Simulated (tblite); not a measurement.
**IPEA1-xTB run of C2H4N2 (2,3-diazabutadiene)**

Aim: the electronic atomisation energy of C2H4N2 (2,3-diazabutadiene) at IPEA1-xTB, from 4 runs. 

Program for the calculation: tblite 0.8.0.

11 further runs of the same task are left out: 11 set aside as unsound or not needed.

## 1. The system as given

C2H4N2: 8 atoms, total charge 0, spin state singlet. As SMILES, `C=NN=C`. The coordinates come from a GFN2-xTB relaxation. This is one conformer, not always the lowest.

Bond lengths: C1–N2 1.261 Å, N2–N3 1.268 Å, N3–C4 1.261 Å, C1–H5 1.088 Å, C1–H6 1.077 Å, C4–H7 1.077 Å, C4–H8 1.087 Å. Angles: C1–N2–N3 132.1°, N2–N3–C4 132.1°, N2–C1–H5 124.1°, N2–C1–H6 117.6°, N3–C4–H7 117.5°, N3–C4–H8 124.1°, H5–C1–H6 118.3°, H7–C4–H8 118.4°.

## 2. Energy and forces at IPEA1-xTB

start.xyz reads:

```xyz
8
start geometry
C     -0.621670     1.507540    -0.248520
N     -0.774810     0.256440    -0.220030
N      0.016120    -0.702060    -0.469800
C      0.656570    -1.487070     0.280650
H      0.341250     2.001290    -0.356480
H     -1.502900     2.120230    -0.163280
H      1.129030    -2.339060    -0.178100
H      0.756410    -1.357310     1.355560
```

xtb_job.py reads:

```python
# IPEA1-xTB energy and gradient
import json
import numpy as np
from tblite.interface import Calculator
from tblite.interface import symbols_to_numbers

symbols = list(map(str, np.loadtxt("start.xyz", skiprows=2, usecols=0, dtype=str, ndmin=1)))
numbers = np.array(symbols_to_numbers(symbols))
positions = np.loadtxt("start.xyz", skiprows=2, usecols=(1, 2, 3), ndmin=2) / 0.5291772

xtb = Calculator("IPEA1-xTB", numbers, positions, charge=0, uhf=0)
xtb.set("accuracy", 0.1)
xtb.add("spin-polarization", 1.0)
result = xtb.singlepoint()

print(f"Total energy: {result.get('energy') * 627.5095:.8f} kcal/mol")
eps = np.atleast_2d(result.get("orbital-energies")) * 27.211386
occ = np.atleast_2d(result.get("orbital-occupations"))
filled = occ.sum(axis=0) if eps.shape[0] == 1 else occ[0]
homo = np.nonzero(filled > 0.5)[0].max()
print("  MO   occupation   energy/eV")
for i in range(max(0, homo - 4), min(eps.shape[1], homo + 5)):
    print(f"{i + 1:4d} {filled[i]:10.4f} {eps[0, i]:12.4f}")
mu = result.get("dipole") * 2.541746
print(f"|mu|: {np.linalg.norm(mu):.4f} D, components " + " ".join(f"{c:.4f}" for c in mu))
q = result.get("charges")
g = result.get("gradient")
print("atom     charge      dE/dx        dE/dy        dE/dz   (Eh/bohr)")
for i, s in enumerate(symbols):
    print(f"{s:<2}{i + 1:<3} {q[i]:9.4f} {g[i, 0]:12.7f} {g[i, 1]:12.7f} {g[i, 2]:12.7f}")
print(f"gradient norm {np.linalg.norm(g):.6f} Eh/bohr")
out = {k: np.asarray(result.get(k)).tolist() for k in ("energy", "gradient", "charges", "dipole", "orbital-energies", "orbital-occupations")}
out.update(symbols=symbols, positions=(positions * 0.529177210903).tolist())
json.dump(out, open("results.json", "w"))
```

Launch:

```console
$ python xtb_job.py
```

What it wrote:

```text
------------------------------------------------------------
  cycle        total energy    energy error   density error
------------------------------------------------------------
      1     -14.42040475352  -1.4671198E+01   3.6229594E-01
      2     -14.40817109939   1.2233654E-02   2.8165864E-01
      3     -14.48613011825  -7.7959019E-02   1.6631771E-01
      4     -14.58659113518  -1.0046102E-01   7.1941737E-03
      5     -14.58679484602  -2.0371084E-04   1.1059806E-03
      6     -14.58680232071  -7.4746853E-06   1.6275761E-04
      7     -14.58680233258  -1.1871117E-08   4.6422456E-05
      8     -14.58680233652  -3.9393147E-09   3.0217426E-05
      9     -14.58680234115  -4.6305644E-09   4.7878991E-06
     10     -14.58680234133  -1.8005686E-10   1.0104243E-07
------------------------------------------------------------

 total:                                   0.007 sec
Total energy: -9153.35704381 kcal/mol
  MO   occupation   energy/eV
   7     1.0000     -16.5091
   8     1.0000     -14.8045
   9     1.0000     -13.9832
  10     1.0000     -11.4230
  11     1.0000     -11.4130
  12     0.0000      -6.5542
  13     0.0000      -5.7699
  14     0.0000      -5.3515
  15     0.0000      -4.6037
|mu|: 1.7645 D, components 1.1968 0.7030 1.0894
atom     charge      dE/dx        dE/dy        dE/dz   (Eh/bohr)
C 1      0.0314   -0.0009467    0.0063175   -0.0032488
N 2     -0.1244    0.0270438   -0.0269903   -0.0099261
N 3     -0.1244   -0.0249896    0.0280988    0.0116683
C 4      0.0314    0.0008041   -0.0063278    0.0035191
H 5      0.0513   -0.0002594   -0.0001727    0.0041342
H 6      0.0417   -0.0015875   -0.0038004   -0.0017412
H 7      0.0416   -0.0034329    0.0008564   -0.0030194
H 8      0.0514    0.0033681    0.0020184   -0.0013861
gradient norm 0.057351 Eh/bohr
```

Wall time 0.21 s (1 thread of Intel Xeon at 2.70GHz, shared host).

## 3. The C atom: a single-point energy at IPEA1-xTB

run.py reads:

```python
import json
import numpy as np
from ase import Atoms
from ase.units import Bohr
from tblite.ase import TBLite
from ase.units import kcal, mol as mol_
from ase.units import Debye

atoms = Atoms(["C"], positions=Bohr * np.array([
    [0.000000, 0.000000, 0.000000],
]))
start = atoms.get_positions()

atoms.calc = TBLite(
    method="IPEA1-xTB",
    multiplicity=3,
    accuracy=0.1,
    spin_polarization=1.0,
    verbosity=0,
)
print(f"E: {atoms.get_potential_energy() / (kcal / mol_):.6f} kcal/mol")
print(f"Dipole: {np.linalg.norm(atoms.get_dipole_moment()) / Debye:.4f} D")
for a, q in zip(atoms, atoms.get_charges()):
    print(f"{a.symbol}{a.index + 1} {q:+.4f}")
json.dump(dict(energy=atoms.get_potential_energy(), forces=atoms.get_forces().tolist(), dipole=atoms.get_dipole_moment().tolist(), charges=atoms.get_charges().tolist(),
               symbols=atoms.get_chemical_symbols(), start=start.tolist(), final=atoms.positions.tolist()), open("results.json", "w"))
```

Run the same way, it converges to -1.93940 Eh (log not shown).

## 4. The H atom: a single-point energy at IPEA1-xTB

input.xyz reads:

```xyz
1

H      0.000000     0.000000     0.000000
```

run.py reads:

```python
import json
import numpy as np
from ase.io import read
from tblite.ase import TBLite
from ase.units import kcal, mol as mol_
from ase.units import Debye

mol = read("input.xyz")
start = mol.get_positions()

mol.calc = TBLite(
    method="IPEA1-xTB",
    charge=0,
    multiplicity=2,
    accuracy=0.1,
    spin_polarization=1.0,
)
print(f"Energy: {mol.get_potential_energy() / (kcal / mol_):.6f} kcal/mol")
print(f"Dipole: {np.linalg.norm(mol.get_dipole_moment()) / Debye:.4f} D")
print("Charges:", np.round(mol.get_charges(), 4))
json.dump(dict(energy=mol.get_potential_energy(), forces=mol.get_forces().tolist(), dipole=mol.get_dipole_moment().tolist(), charges=mol.get_charges().tolist(),
               symbols=mol.get_chemical_symbols(), start=start.tolist(), final=mol.positions.tolist()), open("results.json", "w"))
```

Run the same way, it converges to -0.42249 Eh (log not shown).

## 5. The N atom: the energy at IPEA1-xTB

calc.py reads:

```python
# IPEA1-xTB single point
import json
import numpy as np
from tblite.interface import Calculator

symbols = ["N"]
numbers = np.array([7])
positions = np.array([
    [0.000000, 0.000000, 0.000000],
]) / 0.52917721

xtb = Calculator("IPEA1-xTB", numbers, positions, charge=0, uhf=3)
xtb.set("accuracy", 0.1)
xtb.add("spin-polarization", 1.0)
wfn = xtb.singlepoint()

print(f"E(total): {wfn.get('energy') * 2625.4996:.8f} kJ/mol")
eps = np.atleast_2d(wfn.get("orbital-energies")) * 27.211386
occ = np.atleast_2d(wfn.get("orbital-occupations"))
filled = occ.sum(axis=0) if eps.shape[0] == 1 else occ[0]
homo = np.nonzero(filled > 0.5)[0].max()
print("  MO   occupation   energy/eV")
for i in range(max(0, homo - 4), min(eps.shape[1], homo + 5)):
    print(f"{i + 1:4d} {filled[i]:10.4f} {eps[0, i]:12.4f}")
mu = wfn.get("dipole") * 2.541746
print(f"|mu|: {np.linalg.norm(mu):.4f} D, components " + " ".join(f"{c:.4f}" for c in mu))
q = wfn.get("charges")
print("Charges:", " ".join(f"{s}{i + 1}={c:+.4f}" for i, (s, c) in enumerate(zip(symbols, q))))
out = {k: np.asarray(wfn.get(k)).tolist() for k in ("energy", "gradient", "charges", "dipole", "orbital-energies", "orbital-occupations")}
out.update(symbols=symbols, positions=(positions * 0.529177210903).tolist())
json.dump(out, open("results.json", "w"))
```

Run the same way, it converges to -3.47198 Eh (log not shown).

## 6. Results

Level: IPEA1-xTB.

| quantity | value |
| --- | --- |
| molecule: total energy | -14.58680 Eh |
| molecule: dipole moment | 1.76 D |
| molecule: HOMO energy | -11.41 eV |
| molecule: LUMO energy | -6.55 eV |
| molecule: HOMO–LUMO gap | 4.86 eV |
| molecule: largest force on an atom | 2.030 eV/Å |
| C atom: total energy | -1.93940 Eh |
| C atom: dipole moment | 0.00 D |
| C atom: largest force on an atom | 0.000 eV/Å |
| H atom: total energy | -0.42249 Eh |
| H atom: dipole moment | 0.00 D |
| H atom: largest force on an atom | 0.000 eV/Å |
| N atom: total energy | -3.47198 Eh |
| N atom: dipole moment | 0.00 D |
| N atom: HOMO energy (as the program lists it) | -16.50 eV |
| N atom: LUMO energy (as the program lists it) | -8.13 eV |
| N atom: largest force on an atom | 0.000 eV/Å |
| electronic atomisation energy | 56.439 eV |

What this shows: Taking the molecule apart into free atoms costs 56.44 eV (1302 kcal/mol), before zero-point energy and without spin-orbit coupling. The largest force (molecule) is 2.03 eV/Å: the shape isn't a stationary point for this species at this level. Tight-binding and semi-empirical models aren't fitted to free atoms, so this value can be far from the true one.
